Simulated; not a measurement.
# MgCdSe2: a trial structure relaxed

The task: take a trial cell of MgCdSe2 to zero force and stress.

Method: DFT PBE, scalar-relativistic, plane waves, PAW.

## (1) The structure to begin with

Symmetry: R-3m, No. 166, trigonal system. Conventional cell: a = 4.101 Å, b = 4.101 Å, c = 20.089 Å, α = 90.00°, β = 90.00°, γ = 120.00°. Mg (site symmetry -3m) has 6 Se at 2.90 Å as nearest neighbours. Around Cd (site symmetry -3m) lie 6 Se at 2.90 Å. Se (site symmetry 3m) is surrounded by 3 Cd at 2.90 Å and 3 Mg at 2.90 Å.

Coordinates:

```cif
data_structure
_symmetry_space_group_name_H-M 'P 1'
_symmetry_Int_Tables_number 1
_cell_length_a 7.1024
_cell_length_b 7.1024
_cell_length_c 7.1024
_cell_angle_alpha 33.557
_cell_angle_beta 33.557
_cell_angle_gamma 33.557
_cell_volume 97.51
loop_
_atom_site_label
_atom_site_type_symbol
_atom_site_fract_x
_atom_site_fract_y
_atom_site_fract_z
_atom_site_occupancy
Mg1 Mg 0.50000 0.50000 0.50000 1
Cd1 Cd 0.00000 0.00000 0.00000 1
Se1 Se 0.75000 0.75000 0.75000 1
Se2 Se 0.25000 0.25000 0.25000 1
```

The start is an ordering of an alloy on its end members' structure types: elements ordered on the sites of the MgSe type, Cd/Mg on Mg (R-3m, No. 166).

## (2) Probe: one point on a coarse mesh

The input, input.yaml:

```yaml
crystal:
  lattice:
    - [2.05028357, 1.18373177, 6.69619811]
    - [-2.05028357, 1.18373177, 6.69619811]
    - [0.0, -2.36746354, 6.69619811]
  atoms:
    - { symbol: Mg, position: [0.5, 0.5, 0.5] }
    - { symbol: Cd, position: [0.0, 0.0, 0.0] }
    - { symbol: Se, position: [0.75, 0.75, 0.75] }
    - { symbol: Se, position: [0.25, 0.25, 0.25] }
basis:
  ecutwfc: 420
kpoints:
  mp_grid: { grid: [6, 6, 6] }
hamiltonian:
  xc: pbe
scf:
  occupations: { method: gaussian, width: 0.1 }
  lower_state_search: "off"
output:
  forces: true
  stress: true
  eigenvalues: true
```

The run is started by

```console
$ dft run input.yaml --threads 1 --pin off --max-ram 2560MiB --backend cpu --events-out ev --progress --plain --runs-dir out
```

What it wrote (excerpt; [...] marks lines left out):

```text
[...]
SCF converged after 6 iterations
Free energy (F): -21119.642650 eV
[...]
E sigma→0 (E₀):  -21119.642650 eV
Entropy (-TS):   -0.000002 eV (-0.000 meV/atom)
Fermi energy:    7.828006 eV
[...]
--- Forces (eV/Å), atoms counted from 1 ---
  atom   1  Mg    -0.00000000     0.00000000     0.00000000
  atom   2  Cd     0.00000000    -0.00000000    -0.00000000
  atom   3  Se    -0.00000000     0.00000000     0.35911720
  atom   4  Se     0.00000000    -0.00000000    -0.35911720
[...]
--- Stress (GPa, compression-positive) ---
       -4.129485       0.000000      -0.000000
        0.000000      -4.129485       0.000000
       -0.000000       0.000000      -4.314033
  P = ⅓ Tr σ = -4.1910 GPa (-41.910 kbar)
--- Band table (eV; the first three rows and the last of 32) ---
[...]
```

Wall time 6.2 s (1 thread of AMD EPYC 7R43 (Zen 3), shared host); peak memory 0.46 GiB.

Read-out: pressure -4.2 GPa, largest force 0.36 eV/Å, gap on this mesh 0.54 eV. A cheap, loose relaxation comes first.

## (3) Coarse relaxation

Changes to input.yaml since step 2:

```diff
@@ -23 +23,6 @@
   eigenvalues: true
+relax:
+  adjacent_minimum: "off"
+  f_tol: 0.04
+  max_steps: 70
+  cell: { stress_tol: 0.4 }
```

The run is started by

```console
$ dft run input.yaml --threads 1 --pin off --max-ram 2560MiB --backend cpu --events-out ev --progress --plain --runs-dir out
```

What it wrote:

```text
Warning: RAYON_NUM_THREADS=1 ignored (pool sized by the plan → 1); use --threads N
basis.fft_grid_basis auto: the FFT boxes are laid along the combinations [[1, 0, -1], [0, 1, -1], [0, 0, 1]] of the cell's own vectors, 4.101, 4.101 and 7.102 Å long. The dense box has 30×30×48 points. Along the cell's own vectors, as sized, it would have 48×48×48, 2.56 times as many. Of the 12 symmetry operations that the crystal satisfies within crystal.symmetry.tolerance (time reversal apart; of a slab, those that keep its plane) the dense box along the cell's own vectors carries 12, and the one as laid loses 8 of those. basis.fft_grid_basis: typed keeps the cell's own vectors: state it where this run's energies or levels are differenced outside the engine with another run's, or held beside a run that keeps those vectors.
Engine: dft, x86_64-unknown-linux-gnu
Pseudopotentials: kind: paw
Pseudopotential: Mg, paw, valence charge 10, recommended cutoff 420 eV (normal), Mg.paw
Pseudopotential: Cd, paw, valence charge 20, recommended cutoff 420 eV (normal), Cd.paw
Pseudopotential: Se, paw, valence charge 16, recommended cutoff 420 eV (normal), Se.paw
Functional definition: PBE
  parameter kappa = 0.804
  parameter beta = 0.06672455060314922
  exchange = pbe_x(kappa = kappa, mu = beta*pi^2/3)
  correlation = pbe_c(beta = beta)
Crystal: 4 atoms, lattice volume = 97.509 Å³
Basis set: ecut = 420 eV, 1901 PW (Γ), FFT grids on a1−a3, a2−a3, a3, exchange–correlation on 60×60×96 points (8 copies of the dense FFT grid, shifted against one another)
Bands: 38, of which v1, the nominal top of the filled ones, is band 31 counted from 1 (30 counted from 0)
Symmetry: 12 space group operations
Space group: R-3m (ITA 166), of the structure as read, at distance tolerance 4.6e-5 Å
k-points: 32 of 216
Non-local potential: Mg, projectors of the file, l = 0: 3, l = 1: 2, l = 2: 1
Non-local potential: Cd, projectors of the file, l = 0: 3, l = 1: 2, l = 2: 2, l = 3: 1
Non-local potential: Se, projectors of the file, l = 0: 2, l = 1: 2, l = 2: 3, l = 3: 1
PAW form: soft (Blöchl's): semilocal exchange-correlation on the pseudo side does not see the compensation charge
PAW one-centre angular grid: Mg, 110 points (default); XC on 64 Gauss nodes
PAW one-centre angular grid: Cd, 590 points (default); XC on 64 Gauss nodes
PAW one-centre angular grid: Se, 590 points (default); XC on 64 Gauss nodes
Initial density: superposition of atomic densities (neutral atoms: chi_scale 0, normalization atom), corrected by the library's trained network
Initial wavefunctions: pseudopotential atomic-orbital guess
Functional: x = pbe(κ = 0.804, μ = 0.2195149727645171), c = pbe(β = 0.06672455060314922)
SCF iter   1: F=—  HF=-21119.642061 eV  |F-HF|=—  |Δ(HF+E_count)|=         —  Δρ=7.53e-4  dr2=1.34e-3  ethr=1.77e-3  ⟨swp⟩=6.2  Hψ=4522  notcnv=0  defer=5
preconditioner: auto → Resta (q_TF=auto, 2.530 Å⁻¹)  ε∞=4.0  [insulator: Δε(μ)=0.535 eV  Ē_g=11.138 eV  σ=0.100 eV  W_gap=1.00  n_scr=28 (ndim 8)  ℏωp=19.2 eV  f_vac=0.021  D(μ)=0.00/eV (n_scr^D=0)  ε∞_Penn≈4.0]
SCF iter   2: F=—  HF=-21119.642595 eV  |F-HF|=—  |Δ(HF+E_count)|=   5.33e-4  Δρ=3.93e-4  dr2=2.72e-4  ethr=2.16e-6  ⟨swp⟩=2.0  Hψ=1934  notcnv=0  defer=7
SCF iter   3: F=—  HF=-21119.642645 eV  |F-HF|=—  |Δ(HF+E_count)|=   5.09e-5  Δρ=1.31e-4  dr2=1.75e-5  ethr=4.39e-7  ⟨swp⟩=2.0  Hψ=1414  notcnv=0  defer=7
SCF iter   4: F=—  HF=-21119.642648 eV  |F-HF|=—  |Δ(HF+E_count)|=   2.35e-6  Δρ=5.22e-5  dr2=3.58e-6  ethr=2.82e-8  ⟨swp⟩=2.0  Hψ=2088  notcnv=0  defer=7
SCF iter   5: F=—  HF=-21119.642650 eV  |F-HF|=—  |Δ(HF+E_count)|=   2.58e-6  Δρ=1.23e-5  dr2=1.78e-7  ethr=5.77e-9  ⟨swp⟩=2.0  Hψ=1546  notcnv=0  defer=7
SCF iter   6: F=-21119.642650 eV  HF=-21119.642650 eV  |F-HF|=9.36e-9  |Δ(HF+E_count)|=   9.79e-8  Δρ=4.00e-6  dr2=1.44e-8  ethr=1.61e-10  ⟨swp⟩=8.0  Hψ=5305  notcnv=0
SCF 1 converged in 6 iterations: F = -21119.642650 eV  dr2 = 1.44e-8
relax step   1: F+E_penalty+E_count = -21119.64265046 eV  Δ(F+E_penalty+E_count) = +0.000e0 eV  max|allowed force component| = 3.591e-1 eV/Å  Δτ_max = 0.0000 Å  P = -4.191 GPa  Ω = 97.509 Å³  (6 SCF iters, dr2 threshold 1.00e-7 eV, accepted)
Crystal: 4 atoms, lattice volume = 86.061 Å³
Basis set: ecut = 420 eV, 1701 PW (Γ), FFT grids on a1−a3, a2−a3, a3, exchange–correlation on 60×60×96 points (8 copies of the dense FFT grid, shifted against one another)
Initial density: handed on by an earlier stage of this run
Initial wavefunctions: those handed on with the density
iter 1 solved again at ethr=9.67e-5 eV; its pass at ethr=3.10e-3 eV (dr2=6.00e-2 eV) is discarded
SCF iter   1: F=—  HF=-21119.777892 eV  |F-HF|=—  |Δ(HF+E_count)|=         —  Δρ=9.05e-3  dr2=5.94e-2  ethr=9.67e-5  ⟨swp⟩=1.4  Hψ=6275  notcnv=0
preconditioner: auto → Resta (q_TF=auto, 2.583 Å⁻¹)  ε∞=4.0  [insulator: Δε(μ)=0.485 eV  Ē_g=11.750 eV  σ=0.100 eV  W_gap=1.00  n_scr=28 (ndim 8)  ℏωp=20.4 eV  f_vac=0.005  D(μ)=0.00/eV (n_scr^D=0)  ε∞_Penn≈4.0]
SCF iter   2: F=—  HF=-21119.756109 eV  |F-HF|=—  |Δ(HF+E_count)|=   2.18e-2  Δρ=4.46e-3  dr2=1.47e-2  ethr=9.58e-5  ⟨swp⟩=2.3  Hψ=1766  notcnv=0
SCF iter   3: F=—  HF=-21119.750989 eV  |F-HF|=—  |Δ(HF+E_count)|=   5.12e-3  Δρ=9.29e-4  dr2=9.50e-4  ethr=2.37e-5  ⟨swp⟩=2.0  Hψ=2145  notcnv=0
SCF iter   4: F=—  HF=-21119.750970 eV  |F-HF|=—  |Δ(HF+E_count)|=   1.92e-5  Δρ=3.89e-4  dr2=1.41e-4  ethr=1.53e-6  ⟨swp⟩=2.0  Hψ=2048  notcnv=0
SCF iter   5: F=—  HF=-21119.750990 eV  |F-HF|=—  |Δ(HF+E_count)|=   2.01e-5  Δρ=9.89e-5  dr2=1.03e-5  ethr=2.28e-7  ⟨swp⟩=2.0  Hψ=2048  notcnv=0
SCF iter   6: F=—  HF=-21119.750994 eV  |F-HF|=—  |Δ(HF+E_count)|=   4.02e-6  Δρ=4.40e-5  dr2=1.45e-6  ethr=1.67e-8  ⟨swp⟩=2.0  Hψ=2176  notcnv=0
SCF iter   7: F=-21119.750995 eV  HF=-21119.750995 eV  |F-HF|=8.38e-8  |Δ(HF+E_count)|=   3.36e-7  Δρ=1.38e-5  dr2=9.56e-8  ethr=6.45e-10  ⟨swp⟩=5.7  Hψ=5376  notcnv=0
SCF 2 converged in 7 iterations: F = -21119.750995 eV  dr2 = 9.56e-8
relax step   2: F+E_penalty+E_count = -21119.75099475 eV  Δ(F+E_penalty+E_count) = -1.083e-1 eV  max|allowed force component| = 3.335e-1 eV/Å  Δτ_max = 0.1178 Å  P = +2.346 GPa  Ω = 86.061 Å³  energy of the carried Pulay correction = +1.672e-3 eV  (7 SCF iters, dr2 threshold 4.00e-7 eV, accepted)
Crystal: 4 atoms, lattice volume = 89.616 Å³
Basis set: ecut = 420 eV, 1767 PW (Γ), FFT grids on a1−a3, a2−a3, a3, exchange–correlation on 60×60×96 points (8 copies of the dense FFT grid, shifted against one another)
iter 1 solved again at ethr=2.37e-5 eV; its pass at ethr=3.10e-3 eV (dr2=1.47e-2 eV) is discarded
SCF iter   1: F=—  HF=-21119.791958 eV  |F-HF|=—  |Δ(HF+E_count)|=         —  Δρ=4.61e-3  dr2=1.45e-2  ethr=2.37e-5  ⟨swp⟩=1.3  Hψ=5620  notcnv=0
preconditioner: auto → Resta (q_TF=auto, 2.566 Å⁻¹)  ε∞=4.0  [insulator: Δε(μ)=0.631 eV  Ē_g=11.538 eV  σ=0.100 eV  W_gap=1.00  n_scr=28 (ndim 8)  ℏωp=20.0 eV  f_vac=0.014  D(μ)=0.00/eV (n_scr^D=0)  ε∞_Penn≈4.0]
SCF iter   2: F=—  HF=-21119.786988 eV  |F-HF|=—  |Δ(HF+E_count)|=   4.97e-3  Δρ=2.17e-3  dr2=3.19e-3  ethr=2.34e-5  ⟨swp⟩=2.0  Hψ=1538  notcnv=0
SCF iter   3: F=—  HF=-21119.785994 eV  |F-HF|=—  |Δ(HF+E_count)|=   9.94e-4  Δρ=3.90e-4  dr2=1.84e-4  ethr=5.15e-6  ⟨swp⟩=2.0  Hψ=2170  notcnv=0
SCF iter   4: F=—  HF=-21119.786040 eV  |F-HF|=—  |Δ(HF+E_count)|=   4.51e-5  Δρ=1.87e-4  dr2=3.06e-5  ethr=2.96e-7  ⟨swp⟩=2.0  Hψ=1919  notcnv=0
SCF iter   5: F=—  HF=-21119.786038 eV  |F-HF|=—  |Δ(HF+E_count)|=   1.61e-6  Δρ=4.81e-5  dr2=2.97e-6  ethr=4.94e-8  ⟨swp⟩=2.0  Hψ=2144  notcnv=0
SCF iter   6: F=-21119.786039 eV  HF=-21119.786039 eV  |F-HF|=1.76e-7  |Δ(HF+E_count)|=   9.60e-7  Δρ=1.86e-5  dr2=3.13e-7  ethr=6.45e-10  ⟨swp⟩=6.3  Hψ=5332  notcnv=0
SCF 3 converged in 6 iterations: F = -21119.786039 eV  dr2 = 3.13e-7
relax step   3: F+E_penalty+E_count = -21119.78603871 eV  Δ(F+E_penalty+E_count) = -3.504e-2 eV  max|allowed force component| = 1.072e-1 eV/Å  Δτ_max = 0.0625 Å  P = -0.175 GPa  Ω = 89.616 Å³  energy of the carried Pulay correction = +1.115e-3 eV  (6 SCF iters, dr2 threshold 4.00e-7 eV, accepted)
Crystal: 4 atoms, lattice volume = 89.624 Å³
iter 1 solved again at ethr=3.29e-6 eV; its pass at ethr=3.10e-3 eV (dr2=2.04e-3 eV) is discarded
SCF iter   1: F=—  HF=-21119.787665 eV  |F-HF|=—  |Δ(HF+E_count)|=         —  Δρ=1.75e-3  dr2=2.14e-3  ethr=3.29e-6  ⟨swp⟩=2.0  Hψ=4773  notcnv=0
preconditioner: auto → Resta (q_TF=auto, 2.566 Å⁻¹)  ε∞=4.0  [insulator: Δε(μ)=0.573 eV  Ē_g=11.544 eV  σ=0.100 eV  W_gap=1.00  n_scr=28 (ndim 8)  ℏωp=20.0 eV  f_vac=0.011  D(μ)=0.00/eV (n_scr^D=0)  ε∞_Penn≈4.0]
SCF iter   2: F=—  HF=-21119.786994 eV  |F-HF|=—  |Δ(HF+E_count)|=   6.71e-4  Δρ=7.82e-4  dr2=3.37e-4  ethr=3.29e-6  ⟨swp⟩=2.0  Hψ=1380  notcnv=0
SCF iter   3: F=—  HF=-21119.786893 eV  |F-HF|=—  |Δ(HF+E_count)|=   1.01e-4  Δρ=1.21e-4  dr2=1.42e-5  ethr=5.43e-7  ⟨swp⟩=2.0  Hψ=2048  notcnv=0
SCF iter   4: F=—  HF=-21119.786903 eV  |F-HF|=—  |Δ(HF+E_count)|=   9.23e-6  Δρ=4.49e-5  dr2=1.54e-6  ethr=2.28e-8  ⟨swp⟩=2.0  Hψ=2048  notcnv=0
SCF iter   5: F=-21119.786902 eV  HF=-21119.786902 eV  |F-HF|=4.51e-8  |Δ(HF+E_count)|=   3.63e-7  Δρ=1.33e-5  dr2=1.79e-7  ethr=6.45e-10  ⟨swp⟩=5.7  Hψ=5282  notcnv=0
SCF 4 converged in 5 iterations: F = -21119.786902 eV  dr2 = 1.79e-7
relax step   4: F+E_penalty+E_count = -21119.78690213 eV  Δ(F+E_penalty+E_count) = -8.634e-4 eV  max|allowed force component| = 7.052e-2 eV/Å  Δτ_max = 0.0252 Å  P = -0.246 GPa  Ω = 89.624 Å³  energy of the carried Pulay correction = +1.114e-3 eV  (5 SCF iters, dr2 threshold 4.00e-7 eV, accepted)
Crystal: 4 atoms, lattice volume = 89.303 Å³
Basis set: ecut = 420 eV, 1755 PW (Γ), FFT grids on a1−a3, a2−a3, a3, exchange–correlation on 60×60×96 points (8 copies of the dense FFT grid, shifted against one another)
iter 1 solved again at ethr=5.61e-7 eV; its pass at ethr=3.10e-3 eV (dr2=3.48e-4 eV) is discarded
SCF iter   1: F=—  HF=-21119.788027 eV  |F-HF|=—  |Δ(HF+E_count)|=         —  Δρ=6.86e-4  dr2=3.70e-4  ethr=5.61e-7  ⟨swp⟩=2.0  Hψ=5412  notcnv=0
preconditioner: auto → Resta (q_TF=auto, 2.567 Å⁻¹)  ε∞=4.0  [insulator: Δε(μ)=0.587 eV  Ē_g=11.559 eV  σ=0.100 eV  W_gap=1.00  n_scr=28 (ndim 8)  ℏωp=20.0 eV  f_vac=0.010  D(μ)=0.00/eV (n_scr^D=0)  ε∞_Penn≈4.0]
SCF iter   2: F=—  HF=-21119.787923 eV  |F-HF|=—  |Δ(HF+E_count)|=   1.05e-4  Δρ=3.01e-4  dr2=5.06e-5  ethr=5.61e-7  ⟨swp⟩=2.0  Hψ=1384  notcnv=0
SCF iter   3: F=—  HF=-21119.787894 eV  |F-HF|=—  |Δ(HF+E_count)|=   2.86e-5  Δρ=5.29e-5  dr2=2.28e-6  ethr=8.17e-8  ⟨swp⟩=2.0  Hψ=2048  notcnv=0
SCF iter   4: F=-21119.787896 eV  HF=-21119.787896 eV  |F-HF|=4.71e-9  |Δ(HF+E_count)|=   1.65e-6  Δρ=1.38e-5  dr2=1.50e-7  ethr=5.01e-10  ⟨swp⟩=6.5  Hψ=5360  notcnv=0
SCF 5 converged in 4 iterations: F = -21119.787896 eV  dr2 = 1.50e-7
relax step   5: F+E_penalty+E_count = -21119.78789564 eV  Δ(F+E_penalty+E_count) = -9.935e-4 eV  max|allowed force component| = 1.349e-4 eV/Å  Δτ_max = 0.0096 Å  P = -0.008 GPa  Ω = 89.303 Å³  energy of the carried Pulay correction = +1.163e-3 eV  (4 SCF iters, dr2 threshold 3.11e-7 eV, accepted)
Basis set: ecut = 420 eV, 1755 PW (Γ), FFT grids on a1−a3, a2−a3, a3, exchange–correlation on 54×54×96 points (8 copies of the dense FFT grid, shifted against one another)
Initial wavefunctions: pseudopotential atomic-orbital guess (no wavefunctions were taken with the density)
iter 1 solved again at ethr=9.65e-8 eV; its pass at ethr=3.10e-3 eV (dr2=5.98e-5 eV) is discarded
SCF iter   1: F=—  HF=-21119.786640 eV  |F-HF|=—  |Δ(HF+E_count)|=         —  Δρ=1.44e-4  dr2=3.24e-6  ethr=9.65e-8  ⟨swp⟩=3.0  Hψ=7296  notcnv=0
preconditioner: auto → Resta (q_TF=auto, 2.567 Å⁻¹)  ε∞=4.0  [insulator: Δε(μ)=0.587 eV  Ē_g=11.560 eV  σ=0.100 eV  W_gap=1.00  n_scr=28 (ndim 8)  ℏωp=20.0 eV  f_vac=0.011  D(μ)=0.00/eV (n_scr^D=0)  ε∞_Penn≈4.0]
SCF iter   2: F=—  HF=-21119.786657 eV  |F-HF|=—  |Δ(HF+E_count)|=   1.70e-5  Δρ=6.68e-5  dr2=7.96e-7  ethr=5.22e-9  ⟨swp⟩=2.0  Hψ=2134  notcnv=0
SCF iter   3: F=—  HF=-21119.786658 eV  |F-HF|=—  |Δ(HF+E_count)|=   7.48e-7  Δρ=2.05e-5  dr2=8.32e-8  ethr=1.28e-9  ⟨swp⟩=2.0  Hψ=1409  notcnv=0
SCF iter   4: F=-21119.786658 eV  HF=-21119.786658 eV  |F-HF|=1.05e-9  |Δ(HF+E_count)|=   7.11e-8  Δρ=1.68e-6  dr2=2.17e-9  ethr=4.13e-12  ⟨swp⟩=4.0  Hψ=5114  notcnv=0
SCF 6 converged in 4 iterations: F = -21119.786658 eV  dr2 = 2.17e-9
relax step   6: F+E_penalty+E_count = -21119.78665826 eV  Δ(F+E_penalty+E_count) = +1.237e-3 eV  max|allowed force component| = 1.658e-5 eV/Å  Δτ_max = 0.0000 Å  P = -0.008 GPa  Ω = 89.303 Å³  stress off target by 1.15e-2 GPa  SCF on the basis re-selected at this cell (its energy is not comparable with the rows above)  (4 SCF iters)
basis re-selected at this cell: Δ(F+E_penalty+E_count) = +1.237e-3 eV, ΔP = +0.001 GPa vs the last step (what re-selecting the basis moved, of the pressure what is left beyond the Pulay correction that the steps carried, after the strain that the cell walked since its last selection, with what the two solves' SCF thresholds leave and, on support functions, any second-order correction that the steps lacked; it is no measure of the basis error at this ecutwfc). The dense FFT grid was sized anew with the basis: this SCF ran on 27×27×48 points, the steps before it on 30×30×48, so part of this shift can come from that change (see relax.cell in the input reference). This SCF's stress stands 1.15e-2 GPa from its target on what of the cell is left free (relax.cell.stress_tol is 4.00e-1 GPa) and its largest allowed force component is 1.66e-5 eV/Å (relax.f_tol is 4.00e-2 eV/Å): within both
SCF converged after 4 iterations
Free energy (F): -21119.786658 eV
Harris-Foulkes:  -21119.786658 eV  (|F-HF|=1.05e-9)
Internal energy: -21119.786658 eV  (E = F + TS)
E sigma→0 (E₀):  -21119.786658 eV
Entropy (-TS):   -0.000000 eV (-0.000 meV/atom)
Fermi energy:    9.043200 eV
--- Per-component energies (eV) ---
  E_band       = -1522.306502
  E_kinetic    = 819.263399
  E_local      = -9561.843478  (includes V_loc(G=0)·N_el)
  E_nonlocal   = -1062.793168
  E_hartree    = 4435.795295
  E_xc         = -414.964060
  E_vxc        = -456.542580  (∫ρ·V_xc dr)
  E_paw        = -8199.275197  (= ΣΔE_a)
  E_vpaw       = -131.978896  (= ΣTr[D̂ρ^β])
  E_aug_tail   = -0.001156  (compensation charges beyond the density's cutoff)
  E_ewald      = -7135.968292
  E_smearing   = -0.000000  (= −TS)
  E_closure    = 0.000000  (closes the sum)
  Σ components = -21119.786658   (vs F -21119.786658, Δ=0.00e0)
--- Forces (eV/Å), atoms counted from 1 ---
  atom   1  Mg     0.00000000     0.00000000     0.00000000
  atom   2  Cd    -0.00000000     0.00000000    -0.00000000
  atom   3  Se    -0.00000000     0.00000000    -0.00001658
  atom   4  Se     0.00000000    -0.00000000     0.00001658
  max |Σ_I F_I| component: 2.30e-31 eV/Å
--- Stress (GPa, compression-positive) ---
       -0.011527       0.000000       0.000000
        0.000000      -0.011527      -0.000000
        0.000000      -0.000000       0.000123
  P = ⅓ Tr σ = -0.0076 GPa (-0.076 kbar)
--- Band table (eV; the first three rows and the last of 32) ---
  k-point 0: bands = ["-93.0555", "-66.7656", "-54.1297", "-54.1297", "-54.1255", "-37.6546", "-37.6546", "-37.6545", "-37.6545", "-37.6521", "-37.6520", "-37.6487", "-37.6487", "-37.6485", "-37.6485", "-33.5229", "-33.5168", "-33.5168", "-4.0400", "-3.0499", "0.8321", "0.8321", "0.8743", "1.0256", "1.0256", "3.9085", "8.4315", "8.4315", "8.4571", "8.4571", "8.4663", "9.9165", "12.1611", "14.4117", "14.4117", "15.6480", "16.6987", "16.6987"]
  k-point 1: bands = ["-93.0555", "-66.7656", "-54.1299", "-54.1298", "-54.1255", "-37.6547", "-37.6547", "-37.6545", "-37.6545", "-37.6520", "-37.6519", "-37.6486", "-37.6486", "-37.6485", "-37.6484", "-33.5228", "-33.5172", "-33.5169", "-3.8531", "-3.0184", "0.8586", "0.8648", "0.9349", "1.0205", "1.0314", "4.1972", "6.9062", "7.1045", "8.1463", "8.2380", "8.4400", "11.4607", "12.7684", "13.8956", "15.0992", "15.7377", "15.9977", "16.8805"]
  k-point 2: bands = ["-93.0555", "-66.7656", "-54.1303", "-54.1299", "-54.1255", "-37.6547", "-37.6547", "-37.6546", "-37.6545", "-37.6519", "-37.6519", "-37.6486", "-37.6485", "-37.6484", "-37.6483", "-33.5226", "-33.5181", "-33.5171", "-3.4217", "-2.9508", "0.8747", "0.8811", "0.9857", "1.0846", "1.1103", "4.8605", "5.4171", "5.6498", "7.6601", "7.8617", "7.8790", "11.3891", "12.5775", "14.3882", "15.3499", "15.5836", "16.1254", "16.9108"]
  k-point 31: bands = ["-93.0555", "-66.7656", "-54.1297", "-54.1297", "-54.1255", "-37.6546", "-37.6546", "-37.6546", "-37.6546", "-37.6520", "-37.6520", "-37.6486", "-37.6486", "-37.6486", "-37.6486", "-33.5229", "-33.5168", "-33.5168", "-3.6408", "-3.5636", "0.8338", "0.8338", "0.9059", "1.0258", "1.0258", "5.4026", "5.7019", "8.1437", "8.1437", "8.7260", "8.7260", "12.1196", "12.1997", "15.1636", "15.3800", "15.3800", "15.9112", "15.9112"]
--- Relaxed structure (5 steps of the walk, 5 accepted, 1 SCFs on fresh bases) ---
  F+E_penalty+E_count = -21119.78665826 eV   max|allowed force component| = 1.658e-5 eV/Å   (the final SCF, on the basis selected at the relaxed cell)
  cell:  # Å, volume = 89.3025 Å³
    - [1.9925321007237558, 1.1503889447218307, 6.493255469988225]
    - [-1.9925321007237558, 1.1503889447218307, 6.493255469988225]
    - [2.690867447123972e-33, -2.3007778894436615, 6.493255469988225]
  atoms:
    - { symbol: Mg, position: [0.5, 0.5, 0.5] }
    - { symbol: Cd, position: [3.0223778061223996e-19, 3.0223778061223996e-19, 3.022377806122396e-19] }
    - { symbol: Se, position: [0.7535295687145657, 0.7535295687145657, 0.7535295687145657] }
    - { symbol: Se, position: [0.24647043128543428, 0.24647043128543428, 0.24647043128543428] }
```

Wall time 39 s (1 thread of AMD EPYC 7R43 (Zen 3), shared host); peak memory 0.49 GiB.

Relaxation path:

```
step  E - E(step 1) (eV/cell)  largest force component (eV/Å)  pressure (GPa)  volume (Å³)
   1                   0.0000                          0.3591           -4.19        97.51
   2                  -0.1083                          0.3335            2.35        86.06
   3                  -0.1434                          0.1072           -0.17        89.62
   4                  -0.1443                          0.0705           -0.25        89.62
   5                  -0.1452                          0.0001           -0.01        89.30
   6                  -0.1440                          0.0000           -0.01        89.30
```

Step 1 is the start. Step 6 repeats the geometry before it on a plane-wave basis chosen anew for that cell, so its energy need not be comparable with the rows above.

Lengths and angles in the start's conventional setting:

|  | before | after | change |
| --- | --- | --- | --- |
| a (Å) | 4.101 | 3.985 | -2.8 % |
| b (Å) | 4.101 | 3.985 | -2.8 % |
| c (Å) | 20.089 | 19.480 | -3.0 % |
| volume (Å³/atom) | 24.38 | 22.33 | -8.4 % |
| shortest distance (Å) | 2.900 | 2.777 | -4.2 % |
| space group (0.01 Å) | R-3m | R-3m | same |

Forces and stress were held to the start's 12 operations: a distortion of lower symmetry was not tested.

[end of part 1 of 2]
